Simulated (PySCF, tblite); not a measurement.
# C₂H₄O₂Se: tautomers, NMR shifts, electronic excitations, part 2 of 4

tblite 0.8.0 and PySCF 2.14.0. Atoms count from 0. The steps go on from the part before.

## (12) Single point (C₂H₄O₂Se, OC(O)=C[SeH]): M06-2X/def2-TZVP

Geometry: PBE0-D3(BJ)/def2-SVP.

The job: settings as JSON, then the geometry in Å.

```
{"job": {"kind": "sp", "xc": "M06-2X", "basis": "def2-TZVP", "grid": 3}, "charge": 0, "multiplicity": 1}
O     -0.457507     1.135281     1.031535
C     -0.513610     0.230042     0.062480
O     -1.658240     0.333230    -0.637712
C      0.453127    -0.674612    -0.195511
Se     1.990331    -0.873402     0.882206
H     -1.299883     1.607044     1.047163
H     -1.693155    -0.368085    -1.298738
H      0.311790    -1.361940    -1.033293
H      2.896000    -0.015524     0.089704
```

The program printed:

```text
coarse grid: 37944 points
cycle   1  E = -2630.5257456844  dE =  6.421e-02  |g| = 7.174e-01  |ddm| = 2.508e+00
cycle   2  E = -2630.5285341900  dE = -2.789e-03  |g| = 7.543e-01  |ddm| = 9.993e-01
cycle   3  E = -2630.6206302637  dE = -9.210e-02  |g| = 6.460e-02  |ddm| = 4.344e-01
cycle   4  E = -2630.6212931579  dE = -6.629e-04  |g| = 2.260e-02  |ddm| = 5.910e-02
cycle   5  E = -2630.6213781586  dE = -8.500e-05  |g| = 1.061e-02  |ddm| = 2.317e-02
cycle   6  E = -2630.6214046668  dE = -2.651e-05  |g| = 2.298e-03  |ddm| = 9.170e-03
cycle   7  E = -2630.6214059572  dE = -1.290e-06  |g| = 8.687e-04  |ddm| = 3.142e-03
final grid: 116056 points
cycle   8  E = -2630.6210717249  dE = -5.089e-06  |g| = 1.436e-03  |ddm| = 1.601e-02
cycle   9  E = -2630.6210715216  dE =  2.032e-07  |g| = 1.722e-03  |ddm| = 2.452e-03
cycle  10  E = -2630.6210721940  dE = -6.724e-07  |g| = 2.011e-04  |ddm| = 1.289e-03
cycle  11  E = -2630.6210722019  dE = -7.924e-09  |g| = 8.333e-05  |ddm| = 2.196e-04
converged SCF energy = -2630.6210722019
```

Wall time 14 s (1 thread of Arm Neoverse V1, shared host); peak memory 0.66 GiB.

## (13) Single point (C₂H₄O₂Se, OC(O)=C[SeH]): M06-2X/def2-TZVP in cyclohexane

Geometry: PBE0-D3(BJ)/def2-SVP.

The job, as its differences from that of step 12:

```diff
@@ -1,2 +1,2 @@
-{"job": {"kind": "sp", "xc": "M06-2X", "basis": "def2-TZVP", "grid": 3}, "charge": 0, "multiplicity": 1}
+{"job": {"kind": "sp", "xc": "M06-2X", "basis": "def2-TZVP", "grid": 3, "solvent": "cyclohexane"}, "charge": 0, "multiplicity": 1}
 O     -0.457507     1.135281     1.031535
```

The program printed:

```text
final grid: 116056 points
cycle   1  E = -2630.6269508633  dE = -2.647e-04  |g| = 1.102e-02  |ddm| = 1.104e-01
cycle   2  E = -2630.6269623015  dE = -1.144e-05  |g| = 1.108e-02  |ddm| = 2.225e-02
cycle   3  E = -2630.6269842215  dE = -2.192e-05  |g| = 1.716e-03  |ddm| = 7.874e-03
cycle   4  E = -2630.6269848150  dE = -5.934e-07  |g| = 5.832e-04  |ddm| = 2.193e-03
cycle   5  E = -2630.6269849027  dE = -8.771e-08  |g| = 2.334e-04  |ddm| = 1.065e-03
cycle   6  E = -2630.6269849126  dE = -9.892e-09  |g| = 5.897e-05  |ddm| = 3.301e-04
converged SCF energy = -2630.6269849126
```

It took 13 s on 1 thread of Arm Neoverse V1, shared host; peak memory 0.69 GiB.

## (14) Geometry optimisation with GFN2-xTB

This step treats C₂H₄O₂Se, `OC(O)C=[Se]`.

The job: settings as JSON, then the geometry in Å.

```
{"job": {"kind": "relax", "xc": "GFN2-xTB", "basis": "xTB"}, "charge": 0, "multiplicity": 1}
O     -1.125300    -0.647100     0.794300
C     -0.246400     0.189000     0.073300
O     -0.821300     0.706900    -1.029100
C      1.077100    -0.412400    -0.141700
Se     2.451300    -0.026200     0.987900
H     -1.452900    -1.364100     0.201600
H     -0.076600     1.044200     0.793600
H     -1.109600     1.660900    -0.811500
H      1.331000    -1.139300    -0.918800
```

The program printed:

```text
step      E/eV     max force
  0    -477.96759    3.016
  1    -478.21956    0.545
  2    -478.23752    0.466
  3    -478.26042    0.517
  4    -478.30119    0.815
  5    -478.33432    0.589
  6    -478.35431    0.352
  7    -478.36424    0.299
  8    -478.37330    0.317
  9    -478.38309    0.343
 10    -478.39141    0.290
 11    -478.39903    0.275
 12    -478.40674    0.292
 13    -478.41275    0.205
 14    -478.41594    0.190
 15    -478.41805    0.145
 16    -478.42079    0.190
 17    -478.42513    0.261
 18    -478.42911    0.328
 19    -478.43451    0.267
 20    -478.43843    0.213
 21    -478.44255    0.231
 22    -478.44407    0.173
 23    -478.44507    0.098
 24    -478.44564    0.098
 25    -478.44665    0.097
 26    -478.44714    0.060
 27    -478.44746    0.034
 28    -478.44755    0.033
 29    -478.44767    0.039
 30    -478.44783    0.047
 31    -478.44799    0.045
 32    -478.44811    0.031
 33    -478.44822    0.029
 34    -478.44834    0.036
 35    -478.44846    0.033
 36    -478.44853    0.023
 37    -478.44856    0.012
 38    -478.44857    0.009
```

Step by step: (not every step is listed)

```tsv
step	energy from step 0 (eV)	largest force (eV/Å)
0	0.0000	3.0159
1	-0.2520	0.5454
2	-0.2699	0.4655
3	-0.2928	0.5174
4	-0.3336	0.8152
5	-0.3667	0.5891
6	-0.3867	0.3522
7	-0.3967	0.2990
8	-0.4057	0.3169
10	-0.4238	0.2899
12	-0.4392	0.2921
14	-0.4484	0.1904
16	-0.4532	0.1899
18	-0.4615	0.3285
20	-0.4708	0.2129
22	-0.4765	0.1725
24	-0.4781	0.0977
26	-0.4796	0.0599
28	-0.4800	0.0326
30	-0.4802	0.0472
32	-0.4805	0.0307
33	-0.4806	0.0295
34	-0.4808	0.0358
35	-0.4809	0.0326
36	-0.4809	0.0231
37	-0.4810	0.0122
38	-0.4810	0.0092
```

Close pairs (by a distance rule), those that changed most:

```tsv
bond	before (Å)	after (Å)	change (Å)
C3–Se4	1.820	1.740	-0.080
O2–H7	1.020	0.965	-0.055
C1–O2	1.347	1.398	+0.052
C1–H6	1.131	1.099	-0.032
C1–C3	1.470	1.501	+0.031
O0–H5	0.986	0.966	-0.020
O0–C1	1.411	1.400	-0.011
C3–H8	1.094	1.086	-0.008
```

The next job starts from the end point, and lists it.

## (15) Harmonic vibrations with GFN2-xTB

The job: settings as JSON, then the geometry in Å.

```
{"job": {"kind": "ir", "xc": "GFN2-xTB", "basis": "xTB"}, "charge": 0, "multiplicity": 1}
O     -1.151568    -0.571263     0.695615
C     -0.193138     0.310939     0.183505
O     -0.593136     0.850192    -1.043276
C      1.105870    -0.404540    -0.045604
Se     2.542042    -0.175014     0.910081
H     -1.270938    -1.302576     0.075218
H     -0.076793     1.087498     0.952266
H     -1.413569     1.343089    -0.922223
H      1.078353    -1.126336    -0.855939
```

The program printed:

```text
mode    cm-1     km/mol
  1      27.8      0.26
  2     224.4      2.80
  3     310.0      3.96
  4     313.9    118.90
  5     345.4     57.41
  6     413.1    190.14
  7     555.1     61.70
  8     715.5      6.66
  9     871.0     17.24
 10    1012.4     79.98
 11    1026.8    113.68
 12    1070.5    160.32
 13    1159.5     16.06
 14    1197.5     18.45
 15    1260.1     65.73
 16    1322.2     65.20
 17    1351.8     64.72
 18    2906.3     40.24
 19    2994.7     13.89
 20    3507.2     16.98
 21    3531.7     21.45
ZPE 156.215  H(298)-E 175.053  G(298)-E 74.722 kJ/mol  S 336.51 J/(mol K)
```

Which atoms move in the most intense modes:

```tsv
cm⁻¹	km/mol	atoms
314	118.9	H5 37 %, H7 37 %, O2 12 %
413	190.1	H5 48 %, H7 16 %, O0 10 %
1012	80.0	C1 25 %, O0 22 %, C3 21 %, O2 17 %
1027	113.7	C1 55 %, O0 23 %
1070	160.3	C1 29 %, H8 25 %, O2 17 %, C3 14 %
1260	65.7	H8 35 %, H7 19 %, H6 13 %, C1 11 %
1322	65.2	H6 60 %, H5 20 %
1352	64.7	H6 43 %, C1 25 %
```

## (16) Optimising the geometry at PBE0-D3(BJ)/def2-SVP

This step treats C₂H₄O₂Se, `OC(O)C=[Se]`.

The job, as its differences from that of step 15:

```diff
@@ -1,2 +1,2 @@
-{"job": {"kind": "ir", "xc": "GFN2-xTB", "basis": "xTB"}, "charge": 0, "multiplicity": 1}
+{"job": {"xc": "PBE0", "basis": "def2-SVP", "d3": "d3bj", "grid": 1, "kind": "geom"}, "charge": 0, "multiplicity": 1}
 O     -1.151568    -0.571263     0.695615
```

The program printed:

```text
step   0  E = -2629.58321620  max force = 0.013286
step   1  E = -2629.58343036  max force = 0.005500
step   2  E = -2629.58368284  max force = 0.003263
step   3  E = -2629.58372838  max force = 0.002103
step   4  E = -2629.58376263  max force = 0.001138
step   5  E = -2629.58378229  max force = 0.001323
step   6  E = -2629.58380470  max force = 0.001347
step   7  E = -2629.58381364  max force = 0.000779
step   8  E = -2629.58381835  max force = 0.000194
optimisation converged
```

It took 39 s on 1 thread of Arm Neoverse V1, shared host.

The steps of the relaxation:

```tsv
step	energy from step 0 (eV)	largest force component (eV/Å)
0	0.0000	0.6832
1	-0.0058	0.2828
2	-0.0127	0.1678
3	-0.0139	0.1081
4	-0.0149	0.0585
5	-0.0154	0.0680
6	-0.0160	0.0693
7	-0.0163	0.0401
8	-0.0164	0.0100
```

Close pairs (by a distance rule), those that changed most:

```tsv
bond	before (Å)	after (Å)	change (Å)
C3–H8	1.086	1.102	+0.017
C1–O2	1.398	1.390	-0.008
O0–C1	1.400	1.395	-0.005
C1–H6	1.099	1.104	+0.005
C3–Se4	1.740	1.745	+0.004
C1–C3	1.501	1.505	+0.004
O0–H5	0.966	0.967	+0.000
O2–H7	0.965	0.965	-0.000
```

The final coordinates are the input of the step that follows.

```tsv
at the end point	value
point group (found at 0.08 Å tolerance)	C1
rotational constants (GHz, main isotopes)	9.023, 1.388, 1.265
dipole moment (D)	2.14
```

## (17) Harmonic vibrations (C2H4O2Se, OC(O)C=[Se]): PBE0-D3(BJ)/def2-SVP

The job: settings as JSON, then the geometry in Å.

```
{"job": {"xc": "PBE0", "basis": "def2-SVP", "d3": "d3bj", "grid": 2, "kind": "hessian"}, "charge": 0, "multiplicity": 1}
O     -0.970280    -0.705552     0.843492
C     -0.245221     0.285622     0.182410
O     -0.808023     0.623470    -1.043263
C      1.146290    -0.207371    -0.110001
Se     2.601541     0.294688     0.711169
H     -1.008602    -1.477247     0.262765
H     -0.204106     1.137872     0.882338
H     -1.664115     1.034267    -0.872853
H      1.180112    -0.970921    -0.904441
```

The program printed:

```text
coarse grid: 37944 points
cycle   1  E = -2629.4616696781  dE = -1.816e-01  |g| = 8.035e-01  |ddm| = 3.219e+00
cycle   2  E = -2629.3328434037  dE =  1.288e-01  |g| = 1.136e+00  |ddm| = 1.645e+00
cycle   3  E = -2629.5764461558  dE = -2.436e-01  |g| = 1.669e-01  |ddm| = 1.069e+00
cycle   4  E = -2629.5816014330  dE = -5.155e-03  |g| = 8.631e-02  |ddm| = 2.373e-01
cycle   5  E = -2629.5837650749  dE = -2.164e-03  |g| = 1.326e-02  |ddm| = 1.143e-01
cycle   6  E = -2629.5838111013  dE = -4.603e-05  |g| = 6.467e-03  |ddm| = 2.159e-02
cycle   7  E = -2629.5838179980  dE = -6.897e-06  |g| = 1.311e-03  |ddm| = 5.819e-03
final grid: 79400 points
cycle   8  E = -2629.5838517640  dE =  2.712e-07  |g| = 1.831e-03  |ddm| = 3.044e-03
cycle   9  E = -2629.5838507023  dE =  1.062e-06  |g| = 2.943e-03  |ddm| = 4.157e-03
cycle  10  E = -2629.5838523576  dE = -1.655e-06  |g| = 3.608e-04  |ddm| = 2.694e-03
cycle  11  E = -2629.5838523926  dE = -3.502e-08  |g| = 9.678e-05  |ddm| = 4.276e-04
cycle  12  E = -2629.5838523950  dE = -2.417e-09  |g| = 8.607e-06  |ddm| = 1.069e-04
cycle  13  E = -2629.5838523950  dE = -2.728e-11  |g| = 3.201e-06  |ddm| = 1.531e-05
converged SCF energy = -2629.5838523950

mode    cm-1
  1      73.3
  2     239.9
  3     325.6
  4     338.7
  5     353.1
  6     430.7
  7     609.4
  8     835.4
  9     911.3
 10    1054.9
 11    1101.7
 12    1138.6
 13    1220.0
 14    1251.8
 15    1340.1
 16    1424.2
 17    1456.9
 18    3087.8
 19    3125.0
 20    3837.0
 21    3863.3
ZPE 167.590  H(298)-E 185.624  G(298)-E 87.185 kJ/mol  S 330.17 J/(mol K)
```

It took 2.1 min on 1 thread of Arm Neoverse V1, shared host; peak memory 1.6 GiB.

Zero-point energy 167.59 kJ/mol (xTB gave 156.22).

## (18) Single point (C2H4O2Se, OC(O)C=[Se]): M06-2X/def2-TZVP

Geometry: PBE0-D3(BJ)/def2-SVP.

The job, as its differences from that of step 17:

```diff
@@ -1,2 +1,2 @@
-{"job": {"xc": "PBE0", "basis": "def2-SVP", "d3": "d3bj", "grid": 2, "kind": "hessian"}, "charge": 0, "multiplicity": 1}
+{"job": {"kind": "sp", "xc": "M06-2X", "basis": "def2-TZVP", "grid": 3}, "charge": 0, "multiplicity": 1}
 O     -0.970280    -0.705552     0.843492
```

The program printed:

```text
coarse grid: 37944 points
cycle   1  E = -2630.4842317507  dE = -6.073e-02  |g| = 7.896e-01  |ddm| = 2.421e+00
cycle   2  E = -2630.4267904376  dE =  5.744e-02  |g| = 9.805e-01  |ddm| = 1.192e+00
cycle   3  E = -2630.6018575521  dE = -1.751e-01  |g| = 1.398e-01  |ddm| = 6.567e-01
cycle   4  E = -2630.6050665108  dE = -3.209e-03  |g| = 7.317e-02  |ddm| = 1.323e-01
cycle   5  E = -2630.6063764342  dE = -1.310e-03  |g| = 1.073e-02  |ddm| = 6.538e-02
cycle   6  E = -2630.6064101971  dE = -3.376e-05  |g| = 2.822e-03  |ddm| = 1.270e-02
cycle   7  E = -2630.6064125491  dE = -2.352e-06  |g| = 1.172e-03  |ddm| = 4.159e-03
final grid: 116056 points
cycle   8  E = -2630.6063231059  dE = -5.669e-06  |g| = 1.386e-03  |ddm| = 1.067e-02
cycle   9  E = -2630.6063231561  dE = -5.024e-08  |g| = 1.467e-03  |ddm| = 2.038e-03
cycle  10  E = -2630.6063235221  dE = -3.660e-07  |g| = 2.376e-04  |ddm| = 1.002e-03
cycle  11  E = -2630.6063235374  dE = -1.535e-08  |g| = 1.604e-04  |ddm| = 3.147e-04
cycle  12  E = -2630.6063235462  dE = -8.781e-09  |g| = 5.746e-05  |ddm| = 2.044e-04
converged SCF energy = -2630.6063235462
```

Run time: 16 s. Hardware: 1 thread of Arm Neoverse V1, shared host; peak memory 0.66 GiB.

## (19) Single point (C2H4O2Se, OC(O)C=[Se]): M06-2X/def2-TZVP in cyclohexane

Geometry: PBE0-D3(BJ)/def2-SVP.

The job, as its differences from that of step 18:

```diff
@@ -1,2 +1,2 @@
-{"job": {"kind": "sp", "xc": "M06-2X", "basis": "def2-TZVP", "grid": 3}, "charge": 0, "multiplicity": 1}
+{"job": {"kind": "sp", "xc": "M06-2X", "basis": "def2-TZVP", "grid": 3, "solvent": "cyclohexane"}, "charge": 0, "multiplicity": 1}
 O     -0.970280    -0.705552     0.843492
```

The program printed:

```text
final grid: 116056 points
cycle   1  E = -2630.6116811451  dE = -2.022e-04  |g| = 1.058e-02  |ddm| = 8.593e-02
cycle   2  E = -2630.6116712785  dE =  9.867e-06  |g| = 1.319e-02  |ddm| = 1.933e-02
cycle   3  E = -2630.6117106199  dE = -3.934e-05  |g| = 2.243e-03  |ddm| = 9.851e-03
cycle   4  E = -2630.6117118046  dE = -1.185e-06  |g| = 6.628e-04  |ddm| = 2.296e-03
cycle   5  E = -2630.6117119149  dE = -1.103e-07  |g| = 3.597e-04  |ddm| = 1.020e-03
cycle   6  E = -2630.6117119502  dE = -3.525e-08  |g| = 7.469e-05  |ddm| = 4.123e-04
cycle   7  E = -2630.6117119522  dE = -2.009e-09  |g| = 2.554e-05  |ddm| = 9.506e-05
converged SCF energy = -2630.6117119522
```

It took 15 s on 1 thread of Arm Neoverse V1, shared host; peak memory 0.69 GiB.

## (20) Tautomers: M06-2X/def2-TZVP

This step combines the energies above: geometries from PBE0-D3(BJ)/def2-SVP, zero-point and thermal terms from PBE0-D3(BJ)/def2-SVP.

The job: settings as JSON, then the geometry in Å.

```
{"job": {"kind": "ta", "tautomers": ["OC(O)=C[SeH]", "OC(O)C=[Se]"], "geom": {"xc": "PBE0", "basis": "def2-SVP", "d3": "d3bj", "grid": 1}, "hess": 1, "level": {"xc": "M06-2X", "basis": "def2-TZVP", "grid": 3, "solvents": ["cyclohexane"]}}, "charge": 0, "multiplicity": 1}
O      1.698638    -0.818067    -0.653103
C      0.718152    -0.147854    -0.476473
O      0.698171     1.179930    -0.665277
C     -0.618089    -0.662567    -0.023873
Se    -0.986464    -0.191507     1.841158
H      1.597243     1.433078    -0.925814
H     -1.425933    -0.276804    -0.659605
H     -0.602353    -1.758168    -0.059910
H     -1.051411     1.252860     1.571920
```

Output (the driver's rows laid out field by field):

```text
tautomers, M06-2X/def2-TZVP // PBE0-D3(BJ)/def2-SVP

row 1
  formula                 C2H4O2Se
  charge                  0
  multiplicity            1
  smiles                  O=C(O)C[SeH]
  kept                    yes
  pieces                  1
  point_group             C1
  electronic              0.0
  enthalpy                0.0
  free_energy             0.0
  solution                cyclohexane 0.0
  share_gas               1.0
  share_solution          cyclohexane 1.0

row 2
  formula                 C2H4O2Se
  charge                  0
  multiplicity            1
  smiles                  OC(O)=C[SeH]
  kept                    yes
  pieces                  1
  point_group             C1
  electronic              99.91
  enthalpy                98.49
  free_energy             97.42
  solution                cyclohexane 95.35
  share_gas               8.566e-18
  share_solution          cyclohexane 1.974e-17

row 3
  formula                 C2H4O2Se
  charge                  0
  multiplicity            1
  smiles                  OC(O)C=[Se]
  kept                    yes
  pieces                  1
  point_group             C1
  electronic              138.63
  enthalpy                145.14
  free_energy             145.8
  solution                cyclohexane 145.11
  share_gas               2.864e-26
  share_solution          cyclohexane 3.783e-26
```

Wall time 10 min (1 thread of Arm Neoverse V1, shared host); peak memory 0.69 GiB.

Energies above the first form (kJ/mol, gas phase, 298 K for the thermal columns):

```tsv
no.	tautomer	electronic	enthalpy	free energy
form 0	O=C(O)C[SeH]	0.0	0.0	0.0
form 1	OC(O)=C[SeH]	99.9	98.5	97.4
form 2	OC(O)C=[Se]	138.6	145.1	145.8
```

Free energies in a continuum (kJ/mol, same sign): cyclohexane: form 0 0.0, form 1 95.3, form 2 145.1.

Shares at 298 K in the gas phase: 0: 100 %, 1: 0 %, 2: 0 %.

## (21) NMR shifts: GIAO PBE0/pcSseg-1

The job: settings as JSON, then the geometry in Å.

```
{"job": {"kind": "nmr", "xc": "PBE0", "basis": "pcSseg-1", "pop": false}, "charge": 0, "multiplicity": 1}
O      1.698638    -0.818067    -0.653103
C      0.718152    -0.147854    -0.476473
O      0.698171     1.179930    -0.665277
C     -0.618089    -0.662567    -0.023873
Se    -0.986464    -0.191507     1.841158
H      1.597243     1.433078    -0.925814
H     -1.425933    -0.276804    -0.659605
H     -0.602353    -1.758168    -0.059910
H     -1.051411     1.252860     1.571920
```

With the program's defaults for keys left out, this is: GIAO PBE0/pcSseg-1 NMR shielding, non-relativistic, gas phase.

The program printed:

```text
coarse grid: 37944 points
cycle   1  E = -2629.6638124475  dE = -2.298e-01  |g| = 1.108e+00  |ddm| = 2.814e+00
cycle   2  E = -2629.3342898106  dE =  3.295e-01  |g| = 1.654e+00  |ddm| = 1.635e+00
cycle   3  E = -2629.7948574656  dE = -4.606e-01  |g| = 3.955e-01  |ddm| = 1.298e+00
cycle   4  E = -2629.8194342326  dE = -2.458e-02  |g| = 1.401e-01  |ddm| = 2.865e-01
cycle   5  E = -2629.8226181454  dE = -3.184e-03  |g| = 2.695e-02  |ddm| = 8.424e-02
cycle   6  E = -2629.8227242882  dE = -1.061e-04  |g| = 7.186e-03  |ddm| = 1.885e-02
cycle   7  E = -2629.8227344826  dE = -1.019e-05  |g| = 2.103e-03  |ddm| = 8.070e-03
cycle   8  E = -2629.8227356819  dE = -1.199e-06  |g| = 3.990e-04  |ddm| = 2.217e-03
final grid: 79400 points
cycle   9  E = -2629.8227377533  dE =  1.300e-08  |g| = 5.396e-04  |ddm| = 8.966e-04
cycle  10  E = -2629.8227376502  dE =  1.031e-07  |g| = 9.304e-04  |ddm| = 8.718e-04
cycle  11  E = -2629.8227378080  dE = -1.578e-07  |g| = 1.325e-04  |ddm| = 5.798e-04
cycle  12  E = -2629.8227378116  dE = -3.635e-09  |g| = 1.572e-05  |ddm| = 1.004e-04
cycle  13  E = -2629.8227378117  dE = -4.775e-11  |g| = 2.544e-06  |ddm| = 1.532e-05
converged SCF energy = -2629.8227378117

GIAO shielding tensors (ppm)
atom      isotropic    diamagn.    paramagn.     s11        s22        s33       span
  0 O     -111.810     400.442    -512.253   -341.497   -237.014    243.081    584.579
  1 C       10.635     248.557    -237.922    -95.405     47.327     79.984    175.390
  2 O      125.699     392.738    -267.039    -22.728    146.668    253.159    275.886
  3 C      159.675     246.634     -86.959    143.769    153.453    181.802     38.033
  4 Se    1764.965    2996.693   -1231.728   1357.264   1627.105   2310.525    953.261
  5 H       25.801      30.797      -4.995     20.424     22.871     34.108     13.684
  6 H       27.941      28.410      -0.469     22.811     26.374     34.637     11.827
  7 H       29.058      28.652       0.406     23.525     27.263     36.386     12.861
  8 H       28.573      28.384       0.189     19.398     26.069     40.251     20.852
```

Run time: 8.8 s. Hardware: 1 thread of Arm Neoverse V1, shared host; peak memory 0.72 GiB.

The references, computed at this level on geometries of the same kind, shield at (ppm): $^{1}$H TMS 31.27, $^{13}$C TMS 184.4, $^{17}$O H2O 334.6, $^{77}$Se Me2Se 1770. Their shielding less the atom's gives the shift. The references are single molecules in the gas phase, so shifts against H2O, NH3, PH3, H3PO4 or CFCl3 are not on the usual liquid scales and can be off by tens of ppm. Atoms listed in one row are averaged.

```tsv
atoms	environment	σ (ppm)	δ (ppm)
C1	carboxylic acid carbon	10.6	173.8
C3	sp3 CH2 bonded to Se, α to a carbonyl	159.7	24.7
H5	hydrogen on an acid hydroxyl oxygen	25.80	5.47
H6, H7	hydrogen on an sp3 CH2 bonded to Se, α to a carbonyl	28.50	2.77
H8	hydrogen on a selenium bonded to C	28.57	2.69
O0	carbonyl oxygen	-111.8	446.4
O2	acid hydroxyl oxygen	125.7	208.9
Se4	selenium bonded to C, H	1765	5
```

[end of part 2 of 4]
